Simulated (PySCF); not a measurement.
# C4H9FSi: runs on many settings, part 2 of 2

PySCF 2.14.0. Atoms count from 0.

## (5) Nuclear shieldings: KT2/6-31G

Job settings and geometry (Å):

```
{"job": {"kind": "nmr", "xc": "KT2", "basis": "6-31G", "pop": true, "scf": {"conv": 1e-07, "guess": "huckel"}}, "charge": 0, "multiplicity": 1}
C     -2.712747     0.181193     0.203658
C     -1.627505    -0.126567    -0.480408
F     -1.639681     0.008319    -1.830883
C     -0.307703    -0.592741     0.039478
C      0.736462     0.525828    -0.053103
Si     2.454802    -0.017402     0.556580
H     -2.733627     0.084977     1.272286
H     -3.603061     0.532704    -0.285935
H      0.022242    -1.447065    -0.556931
H     -0.426417    -0.915030     1.073750
H      0.386020     1.381475     0.528026
H      0.797889     0.861592    -1.089864
H      2.365620    -0.362338     1.977641
H      2.887815    -1.192434    -0.202038
H      3.395478     1.085480     0.361725
```

With the program's defaults for keys left out, this is: GIAO KT2/6-31G NMR shielding, non-relativistic, gas phase.

Log:

```text
final grid: 116712 points
cycle   1  E = -543.8711316028  dE =  7.132e+00  |g| = 6.240e+00  |ddm| = 1.001e+01
cycle   2  E = -516.2198428731  dE =  2.765e+01  |g| = 7.674e+00  |ddm| = 2.345e+01
cycle   3  E = -547.0791181582  dE = -3.086e+01  |g| = 4.441e+00  |ddm| = 2.446e+01
cycle   4  E = -552.6416303259  dE = -5.563e+00  |g| = 2.027e+00  |ddm| = 1.228e+01
cycle   5  E = -553.1305088358  dE = -4.889e-01  |g| = 1.300e+00  |ddm| = 3.742e+00
cycle   6  E = -553.4993533612  dE = -3.688e-01  |g| = 6.260e-01  |ddm| = 2.316e+00
cycle   7  E = -553.6136224621  dE = -1.143e-01  |g| = 1.683e-01  |ddm| = 8.255e-01
cycle   8  E = -553.6186926855  dE = -5.070e-03  |g| = 6.142e-02  |ddm| = 1.822e-01
cycle   9  E = -553.6196026311  dE = -9.099e-04  |g| = 3.279e-02  |ddm| = 7.637e-02
cycle  10  E = -553.6198059348  dE = -2.033e-04  |g| = 7.670e-03  |ddm| = 4.003e-02
cycle  11  E = -553.6198243107  dE = -1.838e-05  |g| = 1.987e-03  |ddm| = 1.398e-02
cycle  12  E = -553.6198256293  dE = -1.319e-06  |g| = 4.994e-04  |ddm| = 3.006e-03
cycle  13  E = -553.6198256969  dE = -6.761e-08  |g| = 1.249e-04  |ddm| = 6.496e-04
converged SCF energy = -553.6198256969

GIAO shielding tensors (ppm)
atom      isotropic    diamagn.    paramagn.     s11        s22        s33       span
  0 C      117.784     260.554    -142.769     42.872    140.022    170.458    127.585
  1 C       40.373     249.567    -209.194    -45.815     76.820     90.113    135.928
  2 F      262.761     473.164    -210.403    157.950    272.276    358.058    200.109
  3 C      164.528     248.469     -83.941    151.535    157.200    184.849     33.314
  4 C      187.259     249.098     -61.839    172.920    185.037    203.822     30.903
  5 Si     492.013     882.833    -390.820    466.455    470.791    538.791     72.336
  6 H       28.689      32.721      -4.032     26.681     26.901     32.486      5.805
  7 H       28.617      30.009      -1.392     25.687     26.893     33.270      7.583
  8 H       30.521      31.162      -0.641     25.879     30.880     34.803      8.924
  9 H       30.633      32.608      -1.975     25.595     31.422     34.883      9.288
 10 H       32.060      31.641       0.419     26.823     31.447     37.911     11.087
 11 H       31.471      31.224       0.247     25.608     31.664     37.143     11.535
 12 H       29.579      29.988      -0.409     26.096     27.912     34.731      8.635
 13 H       29.600      29.872      -0.272     26.162     27.880     34.756      8.594
 14 H       29.407      29.614      -0.207     25.773     27.061     35.387      9.614
```

Run time: 11 s. Hardware: 1 thread of Arm Neoverse V2, shared host.

In short: δ C1 159.0, C0 81.6, C3 34.9, C4 12.2, H7 4.42, H6 4.35 ppm.

## (6) Shielding tensors: LC-wPBE/pcSseg-1

Settings changed since step 5:

```diff
@@ -1,2 +1,2 @@
-{"job": {"kind": "nmr", "xc": "KT2", "basis": "6-31G", "pop": true, "scf": {"conv": 1e-07, "guess": "huckel"}}, "charge": 0, "multiplicity": 1}
+{"job": {"kind": "nmr", "xc": "LC-wPBE", "basis": "pcSseg-1", "pop": true, "scf": {"damp": 0.1}}, "charge": 0, "multiplicity": 1}
 C     -2.712747     0.181193     0.203658
```

With the program's defaults for keys left out, this is: GIAO LC-wPBE/pcSseg-1 NMR shielding, non-relativistic, gas phase.

Log:

```text
damping 0.10 in the first 6 cycles
final grid: 116712 points
cycle   1  E = -546.8040682129  dE =  6.859e-01  |g| = 5.444e-01  |ddm| = 3.257e+00
cycle   2  E = -546.8362868001  dE = -3.222e-02  |g| = 4.514e-01  |ddm| = 5.940e-01
cycle   3  E = -546.8450619100  dE = -8.775e-03  |g| = 3.937e-01  |ddm| = 4.398e-01
cycle   4  E = -546.8494035031  dE = -4.342e-03  |g| = 3.558e-01  |ddm| = 3.689e-01
cycle   5  E = -546.8532245905  dE = -3.821e-03  |g| = 3.212e-01  |ddm| = 3.398e-01
cycle   6  E = -546.8492357094  dE =  3.989e-03  |g| = 3.624e-01  |ddm| = 3.421e-01
cycle   7  E = -546.8455389883  dE =  3.697e-03  |g| = 4.056e-01  |ddm| = 3.815e-01
cycle   8  E = -546.8672358016  dE = -2.170e-02  |g| = 7.168e-03  |ddm| = 1.902e-01
cycle   9  E = -546.8672445437  dE = -8.742e-06  |g| = 3.241e-03  |ddm| = 5.759e-03
cycle  10  E = -546.8672467189  dE = -2.175e-06  |g| = 2.806e-04  |ddm| = 2.272e-03
cycle  11  E = -546.8672467458  dE = -2.692e-08  |g| = 1.363e-04  |ddm| = 4.809e-04
cycle  12  E = -546.8672467384  dE =  7.394e-09  |g| = 4.364e-05  |ddm| = 1.586e-04
cycle  13  E = -546.8672467393  dE = -8.882e-10  |g| = 1.046e-05  |ddm| = 8.907e-05
converged SCF energy = -546.8672467393

GIAO shielding tensors (ppm)
atom      isotropic    diamagn.    paramagn.     s11        s22        s33       span
  0 C       91.921     257.508    -165.587    -11.019    125.124    161.659    172.678
  1 C        6.217     251.473    -245.256   -115.885     60.747     73.789    189.673
  2 F      283.263     476.234    -192.971    185.960    295.139    368.689    182.729
  3 C      158.736     250.286     -91.551    147.720    150.631    177.856     30.137
  4 C      181.792     254.089     -72.297    168.049    180.735    196.593     28.544
  5 Si     422.600     879.159    -456.559    395.652    402.908    469.241     73.590
  6 H       27.239      32.267      -5.028     24.696     25.617     31.405      6.708
  7 H       26.893      28.918      -2.025     23.924     25.023     31.732      7.808
  8 H       29.742      31.738      -1.996     25.394     29.346     34.486      9.092
  9 H       29.770      33.310      -3.540     25.044     29.854     34.410      9.366
 10 H       31.095      32.757      -1.661     26.340     29.959     36.987     10.647
 11 H       30.519      32.331      -1.811     25.094     30.377     36.087     10.993
 12 H       28.027      28.818      -0.791     24.577     26.370     33.135      8.559
 13 H       28.052      28.701      -0.649     24.603     26.435     33.117      8.514
 14 H       27.878      28.228      -0.350     24.427     25.512     33.696      9.269
```

It took 28 s on 1 thread of Arm Neoverse V2, shared host; peak memory 0.75 GiB.

In short: δ C1 184.8, C0 99.1, C3 32.3, C4 9.2, H7 4.89, H6 4.54 ppm.

## (7) Comparing the runs: NMR shifts

Shifts (ppm) of some atoms, chosen among heavy atoms and hydrogens apart, means over like atoms, with basis size and wall time:

| run | C1 | C0 | C4 | H7 | H8 | F2 | Si5 | functions | time |
| --- | --- | --- | --- | --- | --- | --- | --- | --- | --- |
| CAM-B3LYP/cc-pVDZ | 173.0 | 89.4 | 12.7 | 4.43 | 2.09 | -83.3 | -64.4 | 133 | 15 s |
| KT2/6-31G | 159.0 | 81.6 | 12.2 | 4.42 | 2.46 | -133.7 | -62.4 | 76 | 11 s |
| LC-wPBE/pcSseg-1 | 184.8 | 99.1 | 9.2 | 4.89 | 2.02 | -82.8 | -65.9 | 154 | 28 s |

## (8) What came out

What follows sums up all 2 parts.

| quantity | value |
| --- | --- |
| ¹³C shifts against TMS (CAM-B3LYP/cc-pVDZ) | 173.0, 89.4, 34.5, 12.7 ppm |
| ¹H shifts against TMS (CAM-B3LYP/cc-pVDZ, means over atoms taken as alike) | 4.43, 4.23, 3.69, 2.09, 1.02 ppm |
| ¹⁹F shifts against CFCl3 (CAM-B3LYP/cc-pVDZ) | -83.3 ppm |
| ²⁹Si shifts against TMS (CAM-B3LYP/cc-pVDZ) | -64.4 ppm |
| largest coupling of the table (X3LYP/pcSseg-1) | ¹J(C,F) C1–F2, -244.8 Hz |
| range of the shift of F2 | -133.7 to -82.8 ppm |
| property runs in this session | 5, of which 0 failed and 1 gave unsound results |

Single values in the summary come from the first sound run of each kind (CAM-B3LYP/cc-pVDZ; X3LYP/pcSseg-1), which need not be the best level. In the run at X3LYP/pcSseg-1, the largest coupling of the table is C1–F2, -244.8 Hz, of which the Fermi-contact term gives -235.8 Hz. Couplings across rotatable bonds belong to this one conformer; where others are populated, the observed values are averages, and the simulated multiplets take (2 J gauche + J anti)/3 across rotating chain bonds. Across the 3 runs the shift of F2 moves most, between -133.7 (KT2/6-31G) and -82.8 ppm (LC-wPBE/pcSseg-1). Couplings from bases without tight functions are rough.
